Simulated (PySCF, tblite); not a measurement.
# C₆H₁₅B₂N: geometry, infrared bands and NMR shifts

Aim: predict the infrared bands and NMR shifts of C₆H₁₅B₂N (`CB(C)C/C=N\B(C)C`).

Computed with tblite 0.8.0 and PySCF 2.14.0, with density-fitted response routines of our own, on a single molecule in the gas phase. Atoms count from 0, in the outputs and in this text.

## (1) The starting structure

24 atoms, charge 0, multiplicity 1; geometry from: force field or distance geometry start.

Bonds of the start (Å): C0–B1 1.59, B1–C2 1.60, B1–C3 1.59, C3–C4 1.50, C4–N5 1.27, N5–B6 1.53, B6–C7 1.59, B6–C8 1.60, C0–H9 1.10, C0–H10 1.10, C0–H11 1.12, C2–H12 1.08, C2–H13 1.13, C2–H14 1.12, C3–H15 1.13, C3–H16 1.12, C4–H17 1.09, C7–H18 1.11, C7–H19 1.13, C7–H20 1.09, C8–H21 1.10, C8–H22 1.12, C8–H23 1.08.

## (2) Optimising the geometry with GFN2-xTB

The job: settings as JSON, then the geometry in Å.

```
{"job": {"kind": "relax", "xc": "GFN2-xTB", "basis": "xTB"}, "charge": 0, "multiplicity": 1}
C     -3.132600     1.247500    -0.391200
B     -2.240100    -0.039300    -0.133100
C     -3.011800    -1.433500    -0.213400
C     -1.105400     0.071100     0.974300
C      0.263200    -0.001000     0.365900
N      1.273900    -0.001300     1.137600
B      2.701500    -0.058700     0.599300
C      3.239600    -1.280000    -0.256900
C      3.316400     1.360200     0.189000
H     -3.564800     1.113000    -1.393300
H     -2.556600     2.176200    -0.275000
H     -3.975000     1.228100     0.350800
H     -2.341700    -2.148400    -0.668900
H     -3.907500    -1.258500    -0.879400
H     -3.340100    -1.720100     0.820700
H     -1.177100     1.106800     1.416600
H     -1.214000    -0.691500     1.792200
H      0.379100    -0.047000    -0.713800
H      2.756400    -1.325300    -1.255500
H      4.330900    -1.052800    -0.418700
H      3.149600    -2.245900     0.243300
H      2.946900     2.102900     0.908700
H      2.804700     1.608300    -0.777200
H      4.392700     1.309200     0.085700
```

Run with:

```bash
$ OMP_NUM_THREADS=1 python probes_run.py task.json out
```

One launch serves the whole session: the jobs run in the order shown.

Log:

```text
step      E/eV     max force
  0    -702.22435    2.948
  1    -702.72525    1.997
  2    -702.97193    3.452
  3    -703.10734    1.522
  4    -703.15881    0.416
  5    -703.20121    0.495
  6    -703.25074    0.624
  7    -703.31635    0.712
  8    -703.35671    0.589
  9    -703.38717    0.338
 10    -703.41364    0.529
 11    -703.44482    0.587
 12    -703.47706    0.544
 13    -703.51103    0.471
 14    -703.55247    0.411
 15    -703.60326    0.487
 16    -703.64691    0.468
 17    -703.67932    0.419
 18    -703.70757    0.341
 19    -703.72986    0.342
 20    -703.75049    0.330
 21    -703.76827    0.280
 22    -703.78147    0.250
 23    -703.79283    0.404
 24    -703.80430    0.280
 25    -703.81744    0.219
 26    -703.82724    0.217
 27    -703.83233    0.219
 28    -703.83750    0.192
 29    -703.84292    0.200
 30    -703.84773    0.228
 31    -703.85109    0.155
 32    -703.85383    0.155
 33    -703.85683    0.129
 34    -703.86040    0.170
 35    -703.86416    0.179
 36    -703.86765    0.136
 37    -703.87078    0.145
 38    -703.87354    0.136
 39    -703.87607    0.129
 40    -703.87855    0.123
 41    -703.88144    0.197
 42    -703.88493    0.215
 43    -703.88892    0.199
 44    -703.89276    0.145
 45    -703.89643    0.129
 46    -703.89987    0.131
 47    -703.90308    0.132
 48    -703.90590    0.135
 49    -703.90839    0.106
 50    -703.91074    0.118
 51    -703.91330    0.151
 52    -703.91589    0.149
 53    -703.91823    0.120
 54    -703.92002    0.111
 55    -703.92155    0.115
 56    -703.92316    0.130
 57    -703.92517    0.144
 58    -703.92734    0.101
 59    -703.92945    0.090
 60    -703.93165    0.106
 61    -703.93430    0.141
 62    -703.93709    0.127
 63    -703.93948    0.102
 64    -703.94125    0.092
 65    -703.94293    0.136
 66    -703.94500    0.125
 67    -703.94713    0.146
 68    -703.94870    0.102
 69    -703.94981    0.065
 70    -703.95069    0.054
 71    -703.95161    0.059
 72    -703.95257    0.070
 73    -703.95328    0.057
 74    -703.95386    0.059
 75    -703.95451    0.053
 76    -703.95514    0.053
 77    -703.95563    0.052
 78    -703.95604    0.049
 79    -703.95651    0.053
 80    -703.95721    0.061
 81    -703.95816    0.063
 82    -703.95907    0.058
 83    -703.95968    0.043
 84    -703.96008    0.037
 85    -703.96047    0.053
 86    -703.96096    0.068
 87    -703.96152    0.066
 88    -703.96203    0.049
 89    -703.96243    0.050
 90    -703.96283    0.055
 91    -703.96335    0.057
 92    -703.96407    0.070
 93    -703.96496    0.069
 94    -703.96599    0.076
 95    -703.96724    0.077
 96    -703.96888    0.111
 97    -703.97115    0.125
 98    -703.97335    0.106
 99    -703.97519    0.098
100    -703.97655    0.078
101    -703.97812    0.088
102    -703.98110    0.094
103    -703.98475    0.127
104    -703.98874    0.140
105    -703.99161    0.105
106    -703.99247    0.231
107    -703.99630    0.126
108    -703.99891    0.110
109    -704.00694    0.218
110    -704.01003    0.210
111    -704.01537    0.192
112    -704.01963    0.507
113    -704.02505    0.215
114    -704.02754    0.391
115    -704.03279    0.102
116    -704.03480    0.088
117    -704.03685    0.076
118    -704.03795    0.084
119    -704.03920    0.063
120    -704.04018    0.065
121    -704.04118    0.113
122    -704.04272    0.118
123    -704.04479    0.125
124    -704.04638    0.086
125    -704.04750    0.110
126    -704.04880    0.089
127    -704.05087    0.112
128    -704.05374    0.094
129    -704.05720    0.132
130    -704.05933    0.205
131    -704.05799    0.284
132    -704.06347    0.096
133    -704.06468    0.057
134    -704.06616    0.071
135    -704.06664    0.055
136    -704.06724    0.046
137    -704.06784    0.044
138    -704.06821    0.055
139    -704.06866    0.051
140    -704.06936    0.067
141    -704.07038    0.076
142    -704.07169    0.077
143    -704.07333    0.079
144    -704.07506    0.082
145    -704.07552    0.172
146    -704.07779    0.142
147    -704.07919    0.078
148    -704.08179    0.074
149    -704.08285    0.075
150    -704.08399    0.073
151    -704.08491    0.054
152    -704.08564    0.063
153    -704.08617    0.064
154    -704.08678    0.059
155    -704.08746    0.083
156    -704.08822    0.048
157    -704.08890    0.059
158    -704.08958    0.067
159    -704.09046    0.065
160    -704.09152    0.071
161    -704.09263    0.076
162    -704.09363    0.070
163    -704.09445    0.060
164    -704.09510    0.049
165    -704.09561    0.036
166    -704.09596    0.036
167    -704.09620    0.038
168    -704.09638    0.033
169    -704.09651    0.021
170    -704.09662    0.018
171    -704.09672    0.019
172    -704.09681    0.022
173    -704.09691    0.024
174    -704.09703    0.027
175    -704.09719    0.028
176    -704.09736    0.025
177    -704.09749    0.020
178    -704.09758    0.017
179    -704.09763    0.014
180    -704.09768    0.015
181    -704.09773    0.014
182    -704.09778    0.014
183    -704.09785    0.016
184    -704.09793    0.018
185    -704.09804    0.020
186    -704.09817    0.023
187    -704.09832    0.027
188    -704.09849    0.027
189    -704.09862    0.026
190    -704.09872    0.021
191    -704.09880    0.019
192    -704.09891    0.024
193    -704.09905    0.028
194    -704.09923    0.025
195    -704.09942    0.033
196    -704.09965    0.033
197    -704.09991    0.040
198    -704.10022    0.040
199    -704.10052    0.047
200    -704.10093    0.044
201    -704.10155    0.049
202    -704.10222    0.070
203    -704.10292    0.076
204    -704.10345    0.066
205    -704.10415    0.067
206    -704.10465    0.044
207    -704.10505    0.042
208    -704.10566    0.039
209    -704.10611    0.044
210    -704.10646    0.050
211    -704.10661    0.061
212    -704.10706    0.053
213    -704.10733    0.033
214    -704.10761    0.035
215    -704.10779    0.032
216    -704.10798    0.052
217    -704.10823    0.028
218    -704.10835    0.044
219    -704.10850    0.027
220    -704.10862    0.021
221    -704.10884    0.026
222    -704.10902    0.036
223    -704.10931    0.037
224    -704.10965    0.037
225    -704.11002    0.050
226    -704.11020    0.091
227    -704.11077    0.055
228    -704.11125    0.043
229    -704.11183    0.136
230    -704.11255    0.050
231    -704.11309    0.037
232    -704.11363    0.066
233    -704.11415    0.057
234    -704.11552    0.039
235    -704.11598    0.042
236    -704.11646    0.038
237    -704.11641    0.070
238    -704.11687    0.056
239    -704.11703    0.026
240    -704.11718    0.021
241    -704.11754    0.032
242    -704.11775    0.032
243    -704.11809    0.036
244    -704.11836    0.036
245    -704.11859    0.045
246    -704.11879    0.050
247    -704.11907    0.040
248    -704.11936    0.035
249    -704.11951    0.021
250    -704.11962    0.026
251    -704.11971    0.021
252    -704.11976    0.017
253    -704.11981    0.016
254    -704.11984    0.011
255    -704.11987    0.012
256    -704.11989    0.009
```

Along the way: (not every step is listed)

```
step  energy from step 0 (eV)  largest force (eV/Å)
   0                   0.0000                2.9475
   1                  -0.5009                1.9966
   2                  -0.7476                3.4517
   3                  -0.8830                1.5217
   4                  -0.9345                0.4158
   5                  -0.9769                0.4945
   6                  -1.0264                0.6237
   7                  -1.0920                0.7124
   8                  -1.1324                0.5889
  32                  -1.6295                0.1547
  56                  -1.6988                0.1303
  80                  -1.7329                0.0607
 104                  -1.7644                0.1400
 128                  -1.8294                0.0939
 152                  -1.8613                0.0627
 176                  -1.8730                0.0254
 200                  -1.8766                0.0437
 224                  -1.8853                0.0373
 248                  -1.8950                0.0354
 251                  -1.8954                0.0208
 252                  -1.8954                0.0169
 253                  -1.8955                0.0158
 254                  -1.8955                0.0107
 255                  -1.8955                0.0124
 256                  -1.8955                0.0087
```

Close pairs (by a distance rule), those that changed most:

```
  bond  before (Å)  after (Å)  change (Å)
 N5–B6       1.527      1.345      -0.182
C2–H13       1.130      1.087      -0.042
C7–H19       1.126      1.088      -0.039
C3–H15       1.128      1.090      -0.039
C3–H16       1.124      1.089      -0.034
C8–H22       1.121      1.088      -0.033
C0–H11       1.123      1.090      -0.033
C2–H14       1.122      1.090      -0.032
```

The next job starts from the end point, and lists it.

## (3) Infrared spectrum with GFN2-xTB

The job: settings as JSON, then the geometry in Å.

```
{"job": {"kind": "ir", "xc": "GFN2-xTB", "basis": "xTB"}, "charge": 0, "multiplicity": 1}
C     -3.192383     0.590159    -0.851791
B     -2.118393     0.044844     0.162667
C     -1.906068    -1.498738     0.376710
C     -1.165144     1.049438     0.949132
C     -0.057499     1.368618    -0.012844
N      1.036375     0.781356    -0.038440
B      2.168212     0.059827     0.039471
C      2.306011    -1.284528    -0.813741
C      3.384034     0.563960     0.943357
H     -3.020788     0.183589    -1.848357
H     -3.225025     1.673597    -0.939383
H     -4.189742     0.254154    -0.568369
H     -0.850181    -1.751739     0.284619
H     -2.467028    -2.130566    -0.307904
H     -2.188930    -1.786386     1.389618
H     -1.666684     1.978552     1.219148
H     -0.731728     0.599283     1.841522
H     -0.273081     2.149991    -0.745003
H      1.421938    -1.500422    -1.409134
H      3.155199    -1.226353    -1.490977
H      2.483754    -2.136612    -0.160795
H      3.150792     1.467203     1.501114
H      4.257319     0.772130     0.328774
H      3.677306    -0.201593     1.658558
```

Log:

```text
mode    cm-1     km/mol
  1      -1.8      1.53
  2      27.8      0.18
  3      32.3      0.33
  4      37.8      0.04
  5      70.4      0.77
  6      73.8      0.67
  7      94.7      0.19
  8      99.0      2.04
  9     112.3      2.57
 10     235.7      1.39
 11     252.9      0.15
 12     292.3      0.92
 13     301.7      0.65
 14     334.6      2.04
 15     386.6      2.67
 16     448.8      8.73
 17     479.3      7.13
 18     669.1      8.54
 19     691.5      1.00
 20     716.9      0.53
 21     784.3      5.63
 22     834.4      2.87
 23     838.0      8.51
 24     856.9     46.75
 25     861.9      1.21
 26     873.9     14.63
 27     892.2     45.38
 28     897.7     30.11
 29     907.5     79.01
 30    1003.4    189.90
 31    1097.3    146.71
 32    1107.3     99.08
 33    1148.5    242.48
 34    1173.8    123.70
 35    1201.0     94.30
 36    1259.9     56.35
 37    1376.9      6.76
 38    1382.7     13.89
 39    1383.6     43.02
 40    1388.6     21.19
 41    1397.5     16.92
 42    1466.9      3.38
 43    1482.8      1.48
 44    1486.1      0.59
 45    1487.9      2.08
 46    1494.2      1.87
 47    1500.5      0.07
 48    1503.5      0.13
 49    1509.0      1.64
 50    1510.3      1.64
 51    1922.4    181.83
 52    2901.9     79.48
 53    2992.5     28.43
 54    2997.4      2.90
 55    3000.7     41.35
 56    3008.7     22.44
 57    3015.4     14.75
 58    3016.6      5.38
 59    3018.6     21.24
 60    3020.7     93.21
 61    3024.6     18.45
 62    3030.0     90.91
 63    3033.8     39.80
 64    3035.4     32.88
 65    3036.8     47.16
 66    3039.3     44.02
```

Which atoms move in the most intense modes:

```
cm⁻¹  km/mol                                 atoms
1003   189.9            C3 30 %, C4 21 %, H15 19 %
1097   146.7                               B6 62 %
1107    99.1  H15 27 %, H16 20 %, C4 16 %, C3 14 %
1148   242.5                               B1 60 %
1174   123.7  H15 33 %, B1 22 %, H16 19 %, C3 13 %
1201    94.3                     H16 40 %, B1 36 %
1922   181.8                      N5 59 %, C4 32 %
3021    93.2          H22 37 %, H20 28 %, H23 20 %
```

## (4) NMR shieldings: PBE0/pcSseg-1

Settings changed since step 3:

```diff
@@ -1,2 +1,2 @@
-{"job": {"kind": "ir", "xc": "GFN2-xTB", "basis": "xTB"}, "charge": 0, "multiplicity": 1}
+{"job": {"kind": "nmr", "xc": "PBE0", "basis": "pcSseg-1"}, "charge": 0, "multiplicity": 1}
 C     -3.192383     0.590159    -0.851791
```

Method: GIAO PBE0/pcSseg-1 NMR shielding, non-relativistic, gas phase.

Log:

```text
coarse grid: 19056 points
cycle   1  E = -341.5207079228  dE =  7.996e-01  |g| = 6.979e-01  |ddm| = 4.108e+00
cycle   2  E = -341.4369505021  dE =  8.376e-02  |g| = 9.251e-01  |ddm| = 1.349e+00
cycle   3  E = -341.6422751204  dE = -2.053e-01  |g| = 1.885e-01  |ddm| = 8.474e-01
cycle   4  E = -341.6502465920  dE = -7.971e-03  |g| = 3.662e-02  |ddm| = 1.525e-01
cycle   5  E = -341.6504856472  dE = -2.391e-04  |g| = 1.499e-02  |ddm| = 3.527e-02
cycle   6  E = -341.6505424610  dE = -5.681e-05  |g| = 2.598e-03  |ddm| = 1.375e-02
cycle   7  E = -341.6505439124  dE = -1.451e-06  |g| = 5.341e-04  |ddm| = 2.607e-03
final grid: 181240 points
cycle   8  E = -341.6969148574  dE = -5.878e-05  |g| = 1.014e-02  |ddm| = 3.368e-02
cycle   9  E = -341.6969110582  dE =  3.799e-06  |g| = 1.096e-02  |ddm| = 1.754e-02
cycle  10  E = -341.6969414390  dE = -3.038e-05  |g| = 7.554e-04  |ddm| = 9.082e-03
cycle  11  E = -341.6969415408  dE = -1.018e-07  |g| = 3.120e-04  |ddm| = 6.661e-04
cycle  12  E = -341.6969415610  dE = -2.020e-08  |g| = 6.163e-05  |ddm| = 2.663e-04
cycle  13  E = -341.6969415620  dE = -1.021e-09  |g| = 1.246e-05  |ddm| = 7.400e-05
cycle  14  E = -341.6969415620  dE = -3.934e-11  |g| = 3.438e-06  |ddm| = 1.611e-05
converged SCF energy = -341.6969415620

GIAO shielding tensors (ppm)
atom      isotropic    diamagn.    paramagn.     s11        s22        s33       span
  0 C      170.720     252.423     -81.703    151.405    174.622    186.134     34.728
  1 B       14.872     189.067    -174.196    -51.264    -23.118    118.998    170.262
  2 C      171.772     254.412     -82.640    152.071    177.437    185.807     33.736
  3 C      136.616     254.829    -118.213    105.905    139.025    164.917     59.011
  4 C       43.831     260.686    -216.854    -31.844     29.439    133.899    165.743
  5 N     -134.607     325.830    -460.437   -296.748   -174.047     66.975    363.722
  6 B       73.213     197.195    -123.982     42.306     56.539    120.793     78.487
  7 C      181.722     254.197     -72.476    176.320    177.572    191.272     14.952
  8 C      182.420     251.107     -68.687    175.941    179.664    191.654     15.713
  9 H       30.658      31.150      -0.492     27.536     28.917     35.520      7.985
 10 H       30.593      31.168      -0.575     26.824     29.661     35.294      8.471
 11 H       30.626      27.835       2.791     26.624     29.171     36.084      9.460
 12 H       30.542      35.430      -4.888     25.983     29.045     36.599     10.615
 13 H       30.723      31.576      -0.853     27.139     29.467     35.564      8.426
 14 H       31.030      30.914       0.115     26.924     29.377     36.789      9.865
 15 H       28.945      32.089      -3.144     26.396     28.382     32.057      5.661
 16 H       29.193      34.562      -5.369     27.686     28.175     31.719      4.033
 17 H       24.153      33.062      -8.909     20.807     25.136     26.514      5.707
 18 H       31.618      35.397      -3.778     27.155     30.304     37.397     10.242
 19 H       31.276      30.612       0.664     27.205     29.146     37.477     10.271
 20 H       31.255      32.290      -1.035     28.081     29.107     36.576      8.494
 21 H       31.447      31.326       0.121     27.123     29.717     37.500     10.377
 22 H       31.261      28.589       2.672     27.359     28.998     37.425     10.066
 23 H       31.288      30.254       1.033     27.676     29.288     36.900      9.224
```

Wall time 51 s (1 thread of Arm Neoverse V1, shared host); peak memory 1.1 GiB.

Shifts follow as δ = σ(reference) − σ, with reference shieldings (ppm) from runs at the same level and on the same kind of geometry: 1H TMS 31.72, 13C TMS 186.9, 15N NH3 267.7, 11B BF3·OEt2 100.1. The references are single molecules in the gas phase, so shifts against H2O, NH3, PH3, H3PO4 or CFCl3 are not on the usual liquid scales and can be off by tens of ppm. Atoms listed in one row are averaged.

```
                       atoms                              environment  σ (ppm)  δ (ppm)  δ scaled to CDCl3
                          C4                               C=N carbon     43.8    143.1              137.7
                          C3                      sp3 CH2 bonded to B    136.6     50.3               47.2
                      C0, C2                methyl carbon bonded to B    171.2     15.7               13.4
                      C7, C8                methyl carbon bonded to B    182.1      4.9                2.8
                         H17                 hydrogen on a C=N carbon    24.15     7.56               7.24
                    H15, H16       hydrogen on an sp3 CH2 bonded to B    29.07     2.65               2.60
 H9, H10, H11, H12, H13, H14  hydrogen on a methyl carbon bonded to B    30.70     1.02               1.07
H18, H19, H20, H21, H22, H23  hydrogen on a methyl carbon bonded to B    31.36     0.36               0.44
                          B1                      boron bonded to 3 C     14.9     85.2                  –
                          B6                   boron bonded to 2 C, N     73.2     26.9                  –
                          N5                           imine nitrogen   -134.6    402.3                  –
```

The scaled column applies a straight-line fit of computed shieldings to shifts measured in CDCl3 (root-mean-square error 0.16 ppm for H, 1.9 ppm for C).

Charges from the same density, by scheme (e):

```
 atoms  Mulliken    IAO  Hirshfeld  ESP fit
C0, C2     -0.50  -0.58      -0.20    -0.75
    B1      0.41   0.36       0.22     0.78
    C3     -0.36  -0.43      -0.14    -0.62
    C4      0.07   0.07       0.08     0.49
    N5     -0.37  -0.20      -0.14    -0.69
    B6      0.37   0.24       0.16     0.79
C7, C8     -0.50  -0.57      -0.20    -0.73
```

Mayer bond orders: C0–B1 1.08, B1–C2 1.07, B1–C3 0.93, C3–C4 1.02, C4–N5 1.78, N5–B6 1.38, B6–C7 0.99, B6–C8 0.99.

## (5) Outcome

```
                                                               quantity                       value
                              strongest single infrared mode (GFN2-xTB)       1148 cm⁻¹, 242 km/mol
                                           zero-point energy (GFN2-xTB)              126.6 kcal/mol
13C shifts against TMS (PBE0/pcSseg-1, means over atoms taken as alike)  143.1, 50.3, 15.7, 4.9 ppm
 1H shifts against TMS (PBE0/pcSseg-1, means over atoms taken as alike)  7.56, 2.65, 1.02, 0.36 ppm
                            11B shifts against BF3·OEt2 (PBE0/pcSseg-1)              85.2, 26.9 ppm
                                 15N shifts against NH3 (PBE0/pcSseg-1)                   402.3 ppm
```

In words: The optimisation took 256 steps and gained 1.896 eV; among the close pairs (by a distance rule), N5–B6 changed most, from 1.527 to 1.345 Å. The lowest mode is slightly imaginary (2i cm⁻¹), a soft motion within the noise of the Hessian, so the minimum is not strictly shown. The strongest single mode, at 1148 cm⁻¹, moves mainly B1. Unscaled tight-binding wavenumbers are off by several per cent, some by more. Its intensities can rank the bands wrongly. At PBE0/pcSseg-1: The widest tensor belongs to N5: span 364 ppm, with a paramagnetic part of -460 ppm.
